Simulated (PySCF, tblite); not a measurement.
# C₄H₉FSeSi₂: geometry, infrared bands and NMR shifts

Wanted: the infrared bands and NMR shifts of C₄H₉FSeSi₂ (`C#C[Si@H](F)[Se]CC[SiH3]`), by calculation.

The runs use tblite 0.8.0 and PySCF 2.14.0, with density-fitted response routines of our own; the level of theory stands in each step. All values are computed, except where a source is named. Atoms count from 0, in the outputs and in this text.

## Step 1: The starting structure

17 atoms, charge 0, multiplicity 1; geometry from: force field or distance geometry start.

Bonds of the start (Å): C0–C1 1.22, C1–Si2 1.82, Si2–F3 1.69, Si2–Se4 2.31, Se4–C5 1.94, C5–C6 1.51, C6–Si7 1.87, C0–H8 1.07, Si2–H9 1.46, C5–H10 1.11, C5–H11 1.10, C6–H12 1.10, C6–H13 1.13, Si7–H14 1.46, Si7–H15 1.47, Si7–H16 1.49.

## Step 2: Geometry optimisation with GFN2-xTB

What the job is given:

```
{"job": {"kind": "relax", "xc": "GFN2-xTB", "basis": "xTB"}, "charge": 0, "multiplicity": 1}
C      3.351300     2.395700     1.330500
C      2.996200     1.325000     0.869000
Si     2.473900    -0.290500     0.222000
F      2.269400    -0.198200    -1.454700
Se     0.457100    -0.815000     1.221700
C     -0.702400    -1.444400    -0.205900
C     -2.122900    -1.031700     0.116600
Si    -2.315300     0.820400     0.269300
H      3.632100     3.351400     1.729600
H      3.399800    -1.365700     0.576700
H     -0.393200    -1.107800    -1.214100
H     -0.666400    -2.546600    -0.197400
H     -2.809500    -1.492000    -0.612900
H     -2.317300    -1.468300     1.139500
H     -1.074100     1.535600    -0.032900
H     -2.842000     1.117300     1.612100
H     -3.343700     1.226900    -0.729600
```

Started as:

```
$ OMP_NUM_THREADS=1 python probes_run.py task.json out
```

The driver reads the jobs from task.json and runs them one after another.

The program printed:

```text
step      E/eV     max force
  0    -666.77848    2.333
  1    -666.86260    4.320
  2    -666.92411    2.370
  3    -666.97553    0.473
  4    -666.99101    0.310
  5    -667.01681    0.598
  6    -667.02576    0.385
  7    -667.03701    0.335
  8    -667.04660    0.313
  9    -667.05610    0.338
 10    -667.06227    0.196
 11    -667.06705    0.195
 12    -667.07133    0.204
 13    -667.07624    0.231
 14    -667.08193    0.228
 15    -667.08810    0.232
 16    -667.09387    0.167
 17    -667.09836    0.183
 18    -667.10145    0.126
 19    -667.10402    0.119
 20    -667.10662    0.114
 21    -667.10893    0.145
 22    -667.11082    0.107
 23    -667.11246    0.101
 24    -667.11408    0.105
 25    -667.11557    0.103
 26    -667.11661    0.076
 27    -667.11730    0.062
 28    -667.11803    0.077
 29    -667.11900    0.112
 30    -667.12000    0.098
 31    -667.12070    0.050
 32    -667.12111    0.048
 33    -667.12146    0.046
 34    -667.12187    0.064
 35    -667.12227    0.056
 36    -667.12254    0.043
 37    -667.12272    0.033
 38    -667.12289    0.032
 39    -667.12309    0.043
 40    -667.12330    0.051
 41    -667.12347    0.036
 42    -667.12360    0.035
 43    -667.12374    0.036
 44    -667.12395    0.055
 45    -667.12424    0.073
 46    -667.12462    0.064
 47    -667.12500    0.056
 48    -667.12537    0.050
 49    -667.12575    0.068
 50    -667.12621    0.082
 51    -667.12671    0.067
 52    -667.12716    0.064
 53    -667.12759    0.061
 54    -667.12811    0.076
 55    -667.12882    0.091
 56    -667.12966    0.084
 57    -667.13045    0.084
 58    -667.13111    0.077
 59    -667.13183    0.087
 60    -667.13279    0.099
 61    -667.13389    0.108
 62    -667.13479    0.078
 63    -667.13527    0.060
 64    -667.13588    0.077
 65    -667.13654    0.083
 66    -667.13789    0.122
 67    -667.13928    0.122
 68    -667.14117    0.088
 69    -667.14273    0.093
 70    -667.14274    0.064
 71    -667.14421    0.091
 72    -667.14475    0.076
 73    -667.14688    0.063
 74    -667.14719    0.039
 75    -667.14744    0.029
 76    -667.14750    0.027
 77    -667.14765    0.029
 78    -667.14781    0.037
 79    -667.14804    0.041
 80    -667.14824    0.040
 81    -667.14840    0.032
 82    -667.14853    0.029
 83    -667.14871    0.033
 84    -667.14897    0.046
 85    -667.14936    0.061
 86    -667.14979    0.055
 87    -667.15016    0.053
 88    -667.15046    0.043
 89    -667.15077    0.049
 90    -667.15113    0.049
 91    -667.15148    0.047
 92    -667.15180    0.051
 93    -667.15216    0.058
 94    -667.15267    0.075
 95    -667.15350    0.077
 96    -667.15432    0.058
 97    -667.15465    0.056
 98    -667.15481    0.047
 99    -667.15503    0.049
100    -667.15545    0.055
101    -667.15600    0.056
102    -667.15680    0.056
103    -667.15733    0.045
104    -667.15761    0.032
105    -667.15775    0.035
106    -667.15796    0.043
107    -667.15842    0.056
108    -667.15918    0.119
109    -667.15944    0.182
110    -667.15984    0.031
111    -667.15999    0.096
112    -667.16013    0.037
113    -667.16027    0.034
114    -667.16050    0.087
115    -667.16074    0.099
116    -667.16094    0.060
117    -667.16106    0.018
118    -667.16112    0.017
119    -667.16116    0.020
120    -667.16120    0.013
121    -667.16124    0.015
122    -667.16128    0.015
123    -667.16135    0.014
124    -667.16142    0.016
125    -667.16149    0.017
126    -667.16154    0.018
127    -667.16160    0.014
128    -667.16165    0.017
129    -667.16172    0.022
130    -667.16180    0.027
131    -667.16192    0.032
132    -667.16205    0.023
133    -667.16220    0.028
134    -667.16231    0.032
135    -667.16245    0.035
136    -667.16259    0.025
137    -667.16284    0.035
138    -667.16306    0.043
139    -667.16335    0.052
140    -667.16378    0.050
141    -667.16405    0.080
142    -667.16479    0.053
143    -667.16537    0.052
144    -667.16608    0.067
145    -667.16698    0.099
146    -667.16775    0.136
147    -667.16903    0.247
148    -667.17187    0.155
149    -667.17314    0.093
150    -667.17354    0.147
151    -667.17561    0.053
152    -667.17654    0.046
153    -667.17665    0.104
154    -667.17793    0.078
155    -667.17840    0.058
156    -667.17978    0.062
157    -667.18047    0.257
158    -667.18183    0.106
159    -667.18259    0.075
160    -667.18310    0.057
161    -667.18358    0.045
162    -667.18404    0.060
163    -667.18453    0.048
164    -667.18492    0.056
165    -667.18523    0.061
166    -667.18551    0.079
167    -667.18586    0.061
168    -667.18637    0.059
169    -667.18699    0.061
170    -667.18758    0.062
171    -667.18825    0.056
172    -667.18895    0.059
173    -667.18970    0.080
174    -667.19045    0.083
175    -667.19124    0.082
176    -667.19191    0.060
177    -667.19252    0.059
178    -667.19309    0.067
179    -667.19374    0.056
180    -667.19441    0.051
181    -667.19510    0.056
182    -667.19579    0.073
183    -667.19652    0.082
184    -667.19730    0.082
185    -667.19820    0.068
186    -667.19891    0.054
187    -667.19946    0.041
188    -667.19972    0.032
189    -667.19998    0.031
190    -667.20023    0.037
191    -667.20048    0.037
192    -667.20065    0.049
193    -667.20077    0.037
194    -667.20087    0.028
195    -667.20097    0.024
196    -667.20108    0.022
197    -667.20121    0.032
198    -667.20136    0.042
199    -667.20152    0.041
200    -667.20172    0.036
201    -667.20201    0.037
202    -667.20242    0.057
203    -667.20287    0.061
204    -667.20321    0.034
205    -667.20341    0.029
206    -667.20356    0.028
207    -667.20369    0.020
208    -667.20378    0.025
209    -667.20383    0.022
210    -667.20386    0.017
211    -667.20390    0.014
212    -667.20393    0.011
213    -667.20396    0.012
214    -667.20399    0.021
215    -667.20402    0.021
216    -667.20407    0.023
217    -667.20412    0.016
218    -667.20417    0.016
219    -667.20424    0.033
220    -667.20434    0.031
221    -667.20450    0.037
222    -667.20475    0.042
223    -667.20510    0.048
224    -667.20557    0.048
225    -667.20617    0.054
226    -667.20592    0.113
227    -667.20694    0.168
228    -667.20739    0.059
229    -667.20810    0.095
230    -667.20873    0.098
231    -667.20907    0.057
232    -667.20928    0.032
233    -667.20949    0.044
234    -667.20961    0.031
235    -667.20968    0.018
236    -667.20976    0.020
237    -667.20981    0.018
238    -667.20985    0.015
239    -667.20988    0.012
240    -667.20990    0.009
```

Along the way: (not every step is listed)

```
step  energy from step 0 (eV)  largest force (eV/Å)
   0                   0.0000                2.3325
   1                  -0.0841                4.3204
   2                  -0.1456                2.3699
   3                  -0.1971                0.4732
   4                  -0.2125                0.3096
   5                  -0.2383                0.5984
   6                  -0.2473                0.3846
   7                  -0.2585                0.3352
   8                  -0.2681                0.3128
  30                  -0.3415                0.0980
  52                  -0.3487                0.0645
  74                  -0.3687                0.0387
  96                  -0.3758                0.0584
 118                  -0.3826                0.0168
 140                  -0.3853                0.0500
 162                  -0.4056                0.0602
 184                  -0.4188                0.0822
 206                  -0.4251                0.0277
 228                  -0.4289                0.0587
 235                  -0.4312                0.0176
 236                  -0.4313                0.0197
 237                  -0.4313                0.0184
 238                  -0.4314                0.0147
 239                  -0.4314                0.0117
 240                  -0.4314                0.0090
```

Distances of close pairs at the start and the end, largest changes first:

```csv
bond,before (Å),after (Å),change (Å)
Si2–F3,1.692,1.613,-0.079
Se4–C5,1.944,1.988,+0.044
C6–Si7,1.868,1.907,+0.039
C6–H13,1.129,1.093,-0.036
Si2–Se4,2.311,2.276,-0.035
C1–Si2,1.817,1.846,+0.029
Si7–H16,1.490,1.464,-0.026
C0–H8,1.073,1.052,-0.021
```

The final coordinates are the input of the step that follows.

## Step 3: Infrared spectrum with GFN2-xTB

What the job is given:

```
{"job": {"kind": "ir", "xc": "GFN2-xTB", "basis": "xTB"}, "charge": 0, "multiplicity": 1}
C      2.438561     2.393949     1.494816
C      2.350108     1.335752     0.931737
Si     2.196597    -0.319307     0.128617
F      1.612275    -0.058608    -1.351526
Se     0.737644    -1.688323     1.213978
C     -0.754920    -1.779713    -0.095392
C     -1.932184    -0.891689     0.256370
Si    -1.604897     0.984241     0.150886
H      2.517286     3.327329     1.974157
H      3.477419    -0.968220    -0.097636
H     -0.339519    -1.532546    -1.071542
H     -1.043637    -2.833952    -0.093858
H     -2.745323    -1.149211    -0.428609
H     -2.283280    -1.146830     1.259104
H     -1.033782     1.291253    -1.160829
H     -0.697186     1.403633     1.219599
H     -2.902158     1.644274     0.309682
```

The program printed:

```text
mode    cm-1     km/mol
  1       8.8      0.81
  2      47.8      0.97
  3      75.0      0.76
  4      80.3      0.53
  5     125.2      4.31
  6     137.4      0.65
  7     143.8      4.38
  8     180.6      7.31
  9     220.6      1.94
 10     261.4      9.06
 11     290.9     33.87
 12     314.3      2.11
 13     370.1     67.01
 14     498.1     12.76
 15     525.1     21.20
 16     552.2     58.23
 17     615.1     72.93
 18     626.1    169.48
 19     680.7     56.84
 20     682.6      2.80
 21     685.1     28.64
 22     691.3    195.64
 23     762.7     22.78
 24     780.2    243.20
 25     786.4    195.61
 26     795.1    299.38
 27     813.0    252.30
 28     866.0     16.28
 29    1059.2     12.91
 30    1083.7     12.39
 31    1154.6     21.37
 32    1247.9     46.63
 33    1294.0      4.50
 34    1440.6      2.01
 35    1466.8      2.81
 36    2209.2     44.69
 37    2262.6    393.25
 38    2267.9    198.58
 39    2272.1    284.89
 40    2317.3    215.28
 41    2940.8     27.78
 42    2944.2     45.90
 43    2968.7     15.15
 44    2988.7     19.18
 45    3358.5      0.19
```

Which atoms move in the most intense modes:

| cm⁻¹ | km/mol | atoms |
| --- | --- | --- |
| 691 | 195.6 | Si2 35 %, C0 18 %, H8 16 %, C1 10 % |
| 780 | 243.2 | H15 35 %, H14 31 %, H16 22 % |
| 795 | 299.4 | H15 40 %, H16 33 %, H14 14 % |
| 813 | 252.3 | F3 48 %, Si2 42 % |
| 2263 | 393.2 | H16 95 % |
| 2268 | 198.6 | H15 94 % |
| 2272 | 284.9 | H14 94 % |
| 2317 | 215.3 | H9 96 % |

## Step 4: Nuclear shieldings: PBE0/pcSseg-1

Same as in step 3 but for these lines:

```diff
@@ -1,2 +1,2 @@
-{"job": {"kind": "ir", "xc": "GFN2-xTB", "basis": "xTB"}, "charge": 0, "multiplicity": 1}
+{"job": {"kind": "nmr", "xc": "PBE0", "basis": "pcSseg-1"}, "charge": 0, "multiplicity": 1}
 C      2.438561     2.393949     1.494816
```

Method: GIAO PBE0/pcSseg-1 NMR shielding, non-relativistic, gas phase.

The program printed:

```text
coarse grid: 68424 points
cycle   1  E = -3237.0230049365  dE = -3.957e-01  |g| = 9.094e-01  |ddm| = 3.968e+00
cycle   2  E = -3236.9669101951  dE =  5.609e-02  |g| = 9.690e-01  |ddm| = 1.245e+00
cycle   3  E = -3237.1072405095  dE = -1.403e-01  |g| = 2.231e-01  |ddm| = 8.227e-01
cycle   4  E = -3237.1147042205  dE = -7.464e-03  |g| = 4.664e-02  |ddm| = 1.862e-01
cycle   5  E = -3237.1151373244  dE = -4.331e-04  |g| = 1.486e-02  |ddm| = 5.586e-02
cycle   6  E = -3237.1151805929  dE = -4.327e-05  |g| = 7.297e-03  |ddm| = 1.519e-02
cycle   7  E = -3237.1151930721  dE = -1.248e-05  |g| = 1.791e-03  |ddm| = 5.644e-03
cycle   8  E = -3237.1151937760  dE = -7.039e-07  |g| = 4.574e-04  |ddm| = 1.511e-03
final grid: 141712 points
cycle   9  E = -3237.1151089859  dE =  1.408e-09  |g| = 7.329e-04  |ddm| = 2.569e-03
cycle  10  E = -3237.1151086974  dE =  2.885e-07  |g| = 1.290e-03  |ddm| = 1.616e-03
cycle  11  E = -3237.1151091107  dE = -4.133e-07  |g| = 2.296e-04  |ddm| = 1.024e-03
cycle  12  E = -3237.1151091236  dE = -1.287e-08  |g| = 2.195e-05  |ddm| = 1.651e-04
cycle  13  E = -3237.1151091237  dE = -1.146e-10  |g| = 6.728e-06  |ddm| = 2.620e-05
converged SCF energy = -3237.1151091237

GIAO shielding tensors (ppm)
atom      isotropic    diamagn.    paramagn.     s11        s22        s33       span
  0 C       81.581     260.553    -178.972      1.872      6.582    236.288    234.416
  1 C       97.548     259.608    -162.060     -0.858      5.082    288.420    289.278
  2 Si     355.428     876.944    -521.517    319.800    353.176    393.307     73.508
  3 F      360.182     472.062    -111.880    326.358    366.437    387.751     61.393
  4 Se    1903.429    3003.377   -1099.948   1604.629   1742.676   2362.981    758.352
  5 C      154.989     248.355     -93.367    127.294    163.875    173.796     46.502
  6 C      169.860     252.277     -82.417    152.023    164.016    193.542     41.519
  7 Si     421.807     881.112    -459.304    394.139    411.197    460.086     65.947
  8 H       29.418      32.839      -3.420     24.391     24.907     38.958     14.566
  9 H       25.861      25.219       0.642     21.633     23.354     32.596     10.963
 10 H       28.581      31.897      -3.316     23.088     28.522     34.134     11.046
 11 H       28.498      30.211      -1.714     20.077     28.202     37.214     17.137
 12 H       30.352      30.054       0.298     24.175     27.702     39.179     15.004
 13 H       30.500      31.188      -0.687     25.787     29.280     36.433     10.645
 14 H       27.885      30.969      -3.085     24.357     27.120     32.176      7.819
 15 H       27.100      31.985      -4.885     23.221     27.558     30.521      7.299
 16 H       27.878      29.949      -2.071     24.132     25.277     34.225     10.093
```

It took 75 s on 1 thread of Arm Neoverse N1, shared host; peak memory 1.1 GiB.

The references, computed at this level on geometries of the same kind, shield at (ppm): 1H TMS 31.72, 13C TMS 186.9, 29Si TMS 349.2, 19F CFCl3 170.9, 77Se Me2Se 1758. Their shielding less the atom's gives the shift. The references are single molecules in the gas phase, so shifts against H2O, NH3, PH3, H3PO4 or CFCl3 are not on the usual liquid scales and can be off by tens of ppm. Atoms listed in one row are averaged.

```csv
atoms,environment,σ (ppm),δ (ppm)
C0,terminal alkyne carbon,81.6,105.3
C1,alkyne carbon,97.5,89.4
C5,sp3 CH2 bonded to Se,155.0,31.9
C6,sp3 CH2 bonded to Si,169.9,17.1
H9,"hydrogen on a silicon bonded to C, F, Se",25.86,5.86
"H14, H15, H16",hydrogen on a silicon bonded to C,27.62,4.10
H11,hydrogen on an sp3 CH2 bonded to Se,28.50,3.22
H10,hydrogen on an sp3 CH2 bonded to Se,28.58,3.14
H8,hydrogen on a terminal alkyne carbon,29.42,2.30
H12,hydrogen on an sp3 CH2 bonded to Si,30.35,1.36
H13,hydrogen on an sp3 CH2 bonded to Si,30.50,1.22
Si2,"silicon bonded to C, F, Se, H",355.4,-6.3
Si7,"silicon bonded to C, 3 H",421.8,-72.6
F3,fluorine bonded to Si,360.2,-189.2
Se4,"selenium bonded to C, Si",1903,-145
```

The run also stored atomic charges by several schemes (e):

| atoms | Mulliken | IAO | Hirshfeld | ESP fit |
| --- | --- | --- | --- | --- |
| C0 | -0.15 | -0.16 | -0.06 | -0.41 |
| C1 | -0.21 | -0.36 | -0.16 | 0.00 |
| Si2 | 1.06 | 1.09 | 0.41 | 0.44 |
| F3 | -0.42 | -0.53 | -0.18 | -0.25 |
| Se4 | -0.38 | -0.14 | -0.04 | -0.23 |
| C5 | -0.29 | -0.33 | -0.07 | -0.09 |
| C6 | -0.50 | -0.53 | -0.16 | -0.19 |
| Si7 | 0.46 | 0.59 | 0.30 | 0.35 |

Mayer bond orders: C0–C1 2.52, C1–Si2 0.92, Si2–F3 0.90, Si2–Se4 0.97, Se4–C5 1.00, C5–C6 1.02, C6–Si7 0.90.

## Step 5: Results

| quantity | value |
| --- | --- |
| strongest single infrared mode (GFN2-xTB) | 2263 cm⁻¹, 393 km/mol |
| zero-point energy (GFN2-xTB) | 68.5 kcal/mol |
| 13C shifts against TMS (PBE0/pcSseg-1) | 105.3, 89.4, 31.9, 17.1 ppm |
| 1H shifts against TMS (PBE0/pcSseg-1, means over atoms taken as alike) | 5.86, 4.10, 3.22, 3.14, 2.30, 1.36, 1.22 ppm |
| 29Si shifts against TMS (PBE0/pcSseg-1) | -6.3, -72.6 ppm |
| 19F shifts against CFCl3 (PBE0/pcSseg-1) | -189.2 ppm |
| 77Se shifts against Me2Se (PBE0/pcSseg-1) | -145 ppm |

**Reading.** Relaxing lowered the energy by 0.431 eV in 240 steps; the close pair that moved most is Si2–F3, from 1.692 to 1.613 Å. No mode is imaginary among the 45: a minimum at this level. The strongest single mode, at 2263 cm⁻¹, moves mainly H16. Unscaled tight-binding wavenumbers are off by several per cent, some by more. Its intensities can rank the bands wrongly. At PBE0/pcSseg-1: Shielding is most anisotropic at Se4 (span 758 ppm, paramagnetic term -1100 ppm). Spin-orbit coupling is left out, which matters for shieldings and couplings at and beside the heavy atoms.
